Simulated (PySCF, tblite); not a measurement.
**C4H9BrGaN: geometry, infrared bands and NMR shifts**

Aim: predict the infrared bands and NMR shifts of C4H9BrGaN (`C=C[CH2][Ga]([Br])[NH]C`).

Computed with tblite 0.8.0 and PySCF 2.14.0, with density-fitted response routines of our own, on a single molecule in the gas phase. Atoms count from 0, in the outputs and in this text.

## Step 1: The molecule as given

16 atoms, charge 0, multiplicity 1; geometry from: force field or distance geometry start.

Bonds of the start (Å): C0–C1 1.30, C1–C2 1.49, C2–Ga3 1.83, Ga3–Br4 2.25, Ga3–N5 1.88, N5–C6 1.44, C0–H7 1.07, C0–H8 1.10, C1–H9 1.10, C2–H10 1.12, C2–H11 1.13, N5–H12 1.04, C6–H13 1.12, C6–H14 1.13, C6–H15 1.12.

## Step 2: Geometry optimisation with GFN2-xTB

What the job is given:

```
{"job": {"kind": "relax", "xc": "GFN2-xTB", "basis": "xTB"}, "charge": 0, "multiplicity": 1}
C     -3.156800    -0.404000    -0.037800
C     -2.574200     0.384400     0.821200
C     -1.085800     0.412600     0.929200
Ga     0.315700    -0.397300     0.081700
Br     0.241100    -1.654900    -1.778100
N      1.973900     0.464500     0.287500
C      3.249000    -0.119500     0.615200
H     -2.672300    -1.057700    -0.730200
H     -4.254800    -0.386900    -0.058100
H     -3.191700     1.007000     1.492200
H     -0.885600     0.206100     2.013500
H     -0.824200     1.504900     0.842700
H      2.007400     1.502100     0.302900
H      3.554900    -0.934800    -0.093100
H      3.221100    -0.480400     1.682000
H      4.074700     0.631600     0.561700
```

Launch:

```sh
> OMP_NUM_THREADS=1 python probes_run.py task.json out
```

This one command runs all jobs of the session in turn.

Standard output:

```text
step      E/eV     max force
  0    -580.57156    4.777
  1    -580.95979    1.390
  2    -581.05647    1.251
  3    -581.13142    0.686
  4    -581.18085    0.659
  5    -581.22340    0.562
  6    -581.24915    0.411
  7    -581.26766    0.330
  8    -581.28364    0.348
  9    -581.29619    0.267
 10    -581.30717    0.281
 11    -581.31957    0.310
 12    -581.33274    0.304
 13    -581.34534    0.278
 14    -581.35648    0.239
 15    -581.36615    0.233
 16    -581.37409    0.229
 17    -581.38013    0.188
 18    -581.38467    0.159
 19    -581.38898    0.184
 20    -581.39392    0.216
 21    -581.39902    0.189
 22    -581.40352    0.177
 23    -581.40787    0.155
 24    -581.41320    0.230
 25    -581.41974    0.271
 26    -581.42600    0.291
 27    -581.43246    0.242
 28    -581.43853    0.205
 29    -581.44799    0.236
 30    -581.45394    0.200
 31    -581.46022    0.212
 32    -581.46488    0.197
 33    -581.47156    0.285
 34    -581.47916    0.312
 35    -581.48632    0.211
 36    -581.49160    0.219
 37    -581.49714    0.189
 38    -581.50441    0.217
 39    -581.51412    0.224
 40    -581.52056    0.267
 41    -581.52618    0.205
 42    -581.52906    0.145
 43    -581.53113    0.157
 44    -581.53387    0.201
 45    -581.53877    0.210
 46    -581.54215    0.170
 47    -581.54479    0.117
 48    -581.54702    0.105
 49    -581.54908    0.117
 50    -581.55108    0.120
 51    -581.55300    0.099
 52    -581.55469    0.087
 53    -581.55611    0.096
 54    -581.55747    0.111
 55    -581.55906    0.102
 56    -581.56059    0.071
 57    -581.56153    0.060
 58    -581.56204    0.046
 59    -581.56249    0.050
 60    -581.56317    0.057
 61    -581.56409    0.075
 62    -581.56495    0.068
 63    -581.56546    0.048
 64    -581.56580    0.049
 65    -581.56609    0.045
 66    -581.56648    0.031
 67    -581.56674    0.034
 68    -581.56698    0.043
 69    -581.56721    0.047
 70    -581.56751    0.041
 71    -581.56792    0.055
 72    -581.56852    0.067
 73    -581.56926    0.060
 74    -581.56993    0.055
 75    -581.57037    0.043
 76    -581.57068    0.040
 77    -581.57107    0.044
 78    -581.57166    0.052
 79    -581.57243    0.079
 80    -581.57323    0.092
 81    -581.57394    0.075
 82    -581.57457    0.071
 83    -581.57520    0.049
 84    -581.57581    0.058
 85    -581.57629    0.063
 86    -581.57663    0.046
 87    -581.57693    0.035
 88    -581.57711    0.031
 89    -581.57720    0.023
 90    -581.57726    0.020
 91    -581.57733    0.019
 92    -581.57742    0.023
 93    -581.57752    0.025
 94    -581.57764    0.023
 95    -581.57777    0.034
 96    -581.57794    0.047
 97    -581.57820    0.058
 98    -581.57864    0.064
 99    -581.57926    0.067
100    -581.57992    0.052
101    -581.58037    0.054
102    -581.58069    0.057
103    -581.58111    0.054
104    -581.58165    0.070
105    -581.58237    0.092
106    -581.58317    0.084
107    -581.58422    0.122
108    -581.58521    0.155
109    -581.58758    0.098
110    -581.59110    0.098
111    -581.59321    0.202
112    -581.59519    0.158
113    -581.59814    0.200
114    -581.60105    0.146
115    -581.60533    0.178
116    -581.61335    0.293
117    -581.61866    0.384
118    -581.61252    0.575
119    -581.62664    0.130
120    -581.62883    0.142
121    -581.63131    0.148
122    -581.63309    0.146
123    -581.63571    0.141
124    -581.63798    0.204
125    -581.64079    0.211
126    -581.64391    0.212
127    -581.64548    0.110
128    -581.64635    0.135
129    -581.64713    0.081
130    -581.64784    0.062
131    -581.64860    0.050
132    -581.64913    0.059
133    -581.64969    0.062
134    -581.65010    0.049
135    -581.65047    0.051
136    -581.65081    0.050
137    -581.65123    0.045
138    -581.65168    0.047
139    -581.65233    0.076
140    -581.65331    0.082
141    -581.65456    0.090
142    -581.65560    0.069
143    -581.65625    0.051
144    -581.65664    0.062
145    -581.65693    0.053
146    -581.65723    0.034
147    -581.65759    0.040
148    -581.65778    0.041
149    -581.65803    0.036
150    -581.65822    0.047
151    -581.65849    0.056
152    -581.65884    0.058
153    -581.65926    0.069
154    -581.65974    0.074
155    -581.66035    0.085
156    -581.66103    0.070
157    -581.66167    0.063
158    -581.66215    0.062
159    -581.66253    0.048
160    -581.66293    0.059
161    -581.66337    0.055
162    -581.66370    0.039
163    -581.66387    0.028
164    -581.66398    0.031
165    -581.66411    0.027
166    -581.66423    0.025
167    -581.66434    0.029
168    -581.66443    0.031
169    -581.66453    0.027
170    -581.66464    0.029
171    -581.66478    0.035
172    -581.66496    0.049
173    -581.66517    0.048
174    -581.66545    0.051
175    -581.66577    0.060
176    -581.66622    0.071
177    -581.66671    0.095
178    -581.66738    0.120
179    -581.66787    0.111
180    -581.66874    0.061
181    -581.66918    0.089
182    -581.66966    0.078
183    -581.67000    0.066
184    -581.67044    0.120
185    -581.67106    0.074
186    -581.67165    0.070
187    -581.67242    0.050
188    -581.66458    0.467
189    -581.67292    0.035
190    -581.67322    0.047
191    -581.67375    0.207
192    -581.67433    0.062
193    -581.67469    0.066
194    -581.67302    0.272
195    -581.67560    0.039
196    -581.67599    0.028
197    -581.67318    0.288
198    -581.67641    0.018
199    -581.67664    0.018
200    -581.67578    0.183
201    -581.67697    0.014
202    -581.67710    0.019
203    -581.67723    0.051
204    -581.67731    0.020
205    -581.67736    0.010
206    -581.67740    0.013
207    -581.67742    0.012
208    -581.67742    0.012
209    -581.67744    0.011
210    -581.67746    0.013
211    -581.67749    0.013
212    -581.67752    0.016
213    -581.67759    0.027
214    -581.67769    0.043
215    -581.67787    0.061
216    -581.67812    0.071
217    -581.67841    0.076
218    -581.67876    0.068
219    -581.67922    0.055
220    -581.67970    0.061
221    -581.68025    0.062
222    -581.68093    0.063
223    -581.68178    0.079
224    -581.68277    0.072
225    -581.68245    0.147
226    -581.68412    0.139
227    -581.68449    0.094
228    -581.68527    0.043
229    -581.68543    0.139
230    -581.68584    0.068
231    -581.68611    0.027
232    -581.68654    0.032
233    -581.68682    0.071
234    -581.68700    0.043
235    -581.68725    0.034
236    -581.68740    0.030
237    -581.68750    0.026
238    -581.68759    0.025
239    -581.68766    0.019
240    -581.68772    0.019
241    -581.68778    0.014
242    -581.68781    0.013
243    -581.68784    0.010
244    -581.68786    0.010
245    -581.68787    0.011
246    -581.68788    0.009
```

Along the way: (not every step is listed)

| step | energy from step 0 (eV) | largest force (eV/Å) |
| --- | --- | --- |
| 0 | 0.0000 | 4.7771 |
| 1 | -0.3882 | 1.3902 |
| 2 | -0.4849 | 1.2509 |
| 3 | -0.5599 | 0.6863 |
| 4 | -0.6093 | 0.6589 |
| 5 | -0.6518 | 0.5617 |
| 6 | -0.6776 | 0.4113 |
| 7 | -0.6961 | 0.3300 |
| 8 | -0.7121 | 0.3485 |
| 31 | -0.8887 | 0.2123 |
| 54 | -0.9859 | 0.1114 |
| 77 | -0.9995 | 0.0436 |
| 100 | -1.0084 | 0.0520 |
| 123 | -1.0642 | 0.1415 |
| 146 | -1.0857 | 0.0336 |
| 169 | -1.0930 | 0.0266 |
| 192 | -1.1028 | 0.0616 |
| 215 | -1.1063 | 0.0611 |
| 238 | -1.1160 | 0.0250 |
| 241 | -1.1162 | 0.0139 |
| 242 | -1.1163 | 0.0125 |
| 243 | -1.1163 | 0.0105 |
| 244 | -1.1163 | 0.0104 |
| 245 | -1.1163 | 0.0106 |
| 246 | -1.1163 | 0.0094 |

Distances of close pairs at the start and the end, largest changes first:

| bond | before (Å) | after (Å) | change (Å) |
| --- | --- | --- | --- |
| C2–Ga3 | 1.827 | 2.073 | +0.245 |
| Ga3–Br4 | 2.246 | 2.293 | +0.046 |
| Ga3–N5 | 1.880 | 1.843 | -0.038 |
| C2–H11 | 1.127 | 1.094 | -0.032 |
| C6–H14 | 1.127 | 1.095 | -0.032 |
| C6–H13 | 1.122 | 1.093 | -0.029 |
| C2–H10 | 1.122 | 1.093 | -0.029 |
| N5–H12 | 1.038 | 1.014 | -0.025 |

The end geometry stands in the next job.

## Step 3: Infrared spectrum with GFN2-xTB

What the job is given:

```
{"job": {"kind": "ir", "xc": "GFN2-xTB", "basis": "xTB"}, "charge": 0, "multiplicity": 1}
C     -3.223860    -0.169993    -0.240013
C     -2.463023    -0.004594     0.833745
C     -1.335024     0.953704     0.911511
Ga     0.379048    -0.060284     0.337794
Br     0.225767    -1.906741    -1.012770
N      2.105301     0.343483     0.839623
C      3.357446    -0.287307     0.425602
H     -3.078924     0.419946    -1.132406
H     -4.028432    -0.883961    -0.260362
H     -2.629622    -0.616304     1.714601
H     -1.178200     1.340852     1.921231
H     -1.468178     1.790364     0.219186
H      2.284831     1.142761     1.436564
H      3.134035    -1.139802    -0.221161
H      3.918742    -0.653317     1.291377
H      3.992494     0.409005    -0.132207
```

Standard output:

```text
mode    cm-1     km/mol
  1      23.4      0.43
  2      42.3      0.81
  3      65.9     10.71
  4      76.1      5.05
  5      83.0      4.02
  6      97.4      5.72
  7     140.4      2.94
  8     186.5      4.90
  9     242.7     23.60
 10     273.3     14.06
 11     399.4     37.41
 12     404.2     21.64
 13     438.9     33.51
 14     513.4     67.74
 15     654.3      8.47
 16     677.7     37.91
 17     878.5     16.11
 18     940.4      6.03
 19     998.7      7.08
 20    1006.2     13.42
 21    1019.1     44.30
 22    1066.6     34.35
 23    1079.8     59.10
 24    1099.2      0.47
 25    1161.0      5.71
 26    1286.8      3.11
 27    1298.4     13.13
 28    1394.4      0.39
 29    1420.2      0.60
 30    1425.6      1.59
 31    1474.1      2.68
 32    1493.6      9.68
 33    1674.3      8.85
 34    2914.9     46.14
 35    2919.4     15.97
 36    2931.4     28.55
 37    2935.8     76.71
 38    2962.4     24.68
 39    3021.3     26.93
 40    3083.3     19.90
 41    3134.3     19.51
 42    3360.4      8.39
```

Which atoms move in the most intense modes:

| cm⁻¹ | km/mol | atoms |
| --- | --- | --- |
| 399 | 37.4 | H12 73 % |
| 513 | 67.7 | N5 51 %, Ga3 24 % |
| 678 | 37.9 | H10 37 %, H11 26 %, C2 24 % |
| 1019 | 44.3 | H13 33 %, H12 30 %, H15 11 %, H14 11 % |
| 1067 | 34.4 | H10 38 %, H11 28 %, C2 18 % |
| 1080 | 59.1 | N5 39 %, C6 37 % |
| 2915 | 46.1 | H15 56 %, H14 35 % |
| 2936 | 76.7 | H14 56 %, H15 35 % |

## Step 4: Nuclear shieldings: PBE0/pcSseg-1

Same as in step 3 but for these lines:

```diff
@@ -1,2 +1,2 @@
-{"job": {"kind": "ir", "xc": "GFN2-xTB", "basis": "xTB"}, "charge": 0, "multiplicity": 1}
+{"job": {"kind": "nmr", "xc": "PBE0", "basis": "pcSseg-1"}, "charge": 0, "multiplicity": 1}
 C     -3.223860    -0.169993    -0.240013
```

Level: GIAO PBE0/pcSseg-1 NMR shielding, non-relativistic, gas phase.

Standard output:

```text
coarse grid: 62840 points
cycle   1  E = -4710.2032798476  dE = -1.228e+00  |g| = 1.268e+00  |ddm| = 3.778e+00
cycle   2  E = -4710.0465151822  dE =  1.568e-01  |g| = 1.465e+00  |ddm| = 1.531e+00
cycle   3  E = -4710.3265823186  dE = -2.801e-01  |g| = 3.086e-01  |ddm| = 1.141e+00
cycle   4  E = -4710.3422931373  dE = -1.571e-02  |g| = 1.160e-01  |ddm| = 2.691e-01
cycle   5  E = -4710.3449571465  dE = -2.664e-03  |g| = 2.613e-02  |ddm| = 9.955e-02
cycle   6  E = -4710.3450750899  dE = -1.179e-04  |g| = 4.634e-03  |ddm| = 2.164e-02
cycle   7  E = -4710.3450789272  dE = -3.837e-06  |g| = 1.569e-03  |ddm| = 5.415e-03
final grid: 130536 points
cycle   8  E = -4710.3451225531  dE =  6.621e-07  |g| = 2.349e-03  |ddm| = 3.485e-03
cycle   9  E = -4710.3451202563  dE =  2.297e-06  |g| = 3.822e-03  |ddm| = 4.817e-03
cycle  10  E = -4710.3451239110  dE = -3.655e-06  |g| = 3.420e-04  |ddm| = 3.013e-03
cycle  11  E = -4710.3451239406  dE = -2.968e-08  |g| = 2.894e-05  |ddm| = 3.235e-04
cycle  12  E = -4710.3451239407  dE = -1.137e-10  |g| = 1.085e-05  |ddm| = 2.730e-05
converged SCF energy = -4710.3451239407

GIAO shielding tensors (ppm)
atom      isotropic    diamagn.    paramagn.     s11        s22        s33       span
  0 C       64.584     253.460    -188.876    -50.750     85.200    159.302    210.051
  1 C       44.712     256.836    -212.124    -78.413     48.255    164.292    242.705
  2 C      155.768     254.080     -98.312    131.309    158.444    177.550     46.241
  3 Ga    1335.316    2642.512   -1307.196   1208.679   1349.005   1448.264    239.585
  4 Br    2740.788    3128.162    -387.374   2281.213   2808.935   3132.216    851.003
  5 N      181.932     326.835    -144.903    106.422    207.010    232.364    125.942
  6 C      149.251     240.312     -91.062    123.075    140.401    184.277     61.202
  7 H       26.300      31.946      -5.646     21.546     26.125     31.230      9.684
  8 H       26.326      28.317      -1.991     22.630     26.003     30.344      7.714
  9 H       25.491      30.503      -5.012     22.494     25.800     28.178      5.684
 10 H       29.418      31.614      -2.195     24.756     28.053     35.446     10.691
 11 H       29.229      32.476      -3.247     25.243     27.510     34.932      9.689
 12 H       29.270      34.203      -4.933     20.841     28.283     38.686     17.845
 13 H       27.978      28.755      -0.777     21.850     29.671     32.412     10.562
 14 H       28.585      26.275       2.310     23.376     25.861     36.517     13.141
 15 H       28.587      26.973       1.615     23.395     25.851     36.517     13.122
```

Wall time 77 s (1 thread of Arm Neoverse N1, shared host); peak memory 0.89 GiB.

The references, computed at this level on geometries of the same kind, shield at (ppm): ¹H TMS 31.72, ¹³C TMS 186.9, ¹⁵N NH3 267.7, ⁷⁹Br HBr 2622. Their shielding less the atom's gives the shift. The references are single molecules in the gas phase, so shifts against H2O, NH3, PH3, H3PO4 or CFCl3 are not on the usual liquid scales and can be off by tens of ppm. Atoms listed in one row are averaged.

| atoms | environment | σ (ppm) | δ (ppm) |
| --- | --- | --- | --- |
| C1 | alkene CH | 44.7 | 142.2 |
| C0 | terminal =CH2 carbon | 64.6 | 122.3 |
| C6 | methyl carbon bonded to N | 149.3 | 37.7 |
| C2 | allylic sp3 CH2 bonded to Ga | 155.8 | 31.2 |
| H9 | hydrogen on an alkene CH | 25.49 | 6.23 |
| H7 | hydrogen on a terminal =CH2 carbon | 26.30 | 5.42 |
| H8 | hydrogen on a terminal =CH2 carbon | 26.33 | 5.39 |
| H13, H14, H15 | hydrogen on a methyl carbon bonded to N | 28.38 | 3.33 |
| H12 | hydrogen on a nitrogen bonded to C, Ga | 29.27 | 2.45 |
| H10, H11 | hydrogen on an allylic sp3 CH2 bonded to Ga | 29.32 | 2.39 |
| Ga3 | Ga bonded to C, Br, N | 1335 | – |
| Br4 | bromine bonded to Ga | 2741 | -119 |
| N5 | nitrogen bonded to C, Ga, H | 181.9 | 85.8 |

Charges from the same density, by scheme (e):

| atoms | Mulliken | IAO | Hirshfeld | ESP fit |
| --- | --- | --- | --- | --- |
| C0 | -0.14 | -0.33 | -0.11 | -0.63 |
| C1 | -0.24 | -0.12 | -0.05 | 0.03 |
| C2 | -0.51 | -0.51 | -0.16 | -0.42 |
| Ga3 | 1.03 | 0.71 | 0.45 | 0.59 |
| Br4 | -0.44 | -0.27 | -0.19 | -0.23 |
| N5 | -0.78 | -0.61 | -0.28 | -0.69 |
| C6 | -0.07 | -0.29 | -0.08 | 0.05 |

Mayer bond orders: C0–C1 1.95, C1–C2 1.04, C2–Ga3 0.85, Ga3–Br4 0.84, Ga3–N5 0.98, N5–C6 0.95.

## Step 5: Outcome

| quantity | value |
| --- | --- |
| strongest single infrared mode (GFN2-xTB) | 2936 cm⁻¹, 77 km/mol |
| zero-point energy (GFN2-xTB) | 74.8 kcal/mol |
| ¹³C shifts against TMS (PBE0/pcSseg-1) | 142.2, 122.3, 37.7, 31.2 ppm |
| ¹H shifts against TMS (PBE0/pcSseg-1, means over atoms taken as alike) | 6.23, 5.42, 5.39, 3.33, 2.45, 2.39 ppm |
| ⁷⁹Br shifts against HBr (PBE0/pcSseg-1) | -119 ppm |
| ¹⁵N shifts against NH3 (PBE0/pcSseg-1) | 85.8 ppm |
| shieldings of Ga (PBE0/pcSseg-1) | Ga3 1335.3 ppm |

**Reading.** The optimisation took 246 steps and gained 1.116 eV; among the close pairs (by a distance rule), C2–Ga3 changed most, from 1.827 to 2.073 Å. All 42 modes are real, so the xTB geometry is a minimum. The strongest single mode, at 2936 cm⁻¹, moves mainly H14 and H15. Unscaled tight-binding wavenumbers are off by several per cent, some by more. Its intensities can rank the bands wrongly. C1 (alkene CH) lies farthest downfield among carbon, at 142.2 ppm; the olefinic region. H9 (hydrogen on an alkene CH) lies farthest downfield among hydrogen, at 6.23 ppm; a vinylic proton, deshielded by the sp2 carbon and the C=C anisotropy. At PBE0/pcSseg-1: The largest span, 851 ppm, is at Br4, where the paramagnetic term is -387 ppm. Spin-orbit coupling is left out, which matters for shieldings and couplings at and beside the heavy atoms.
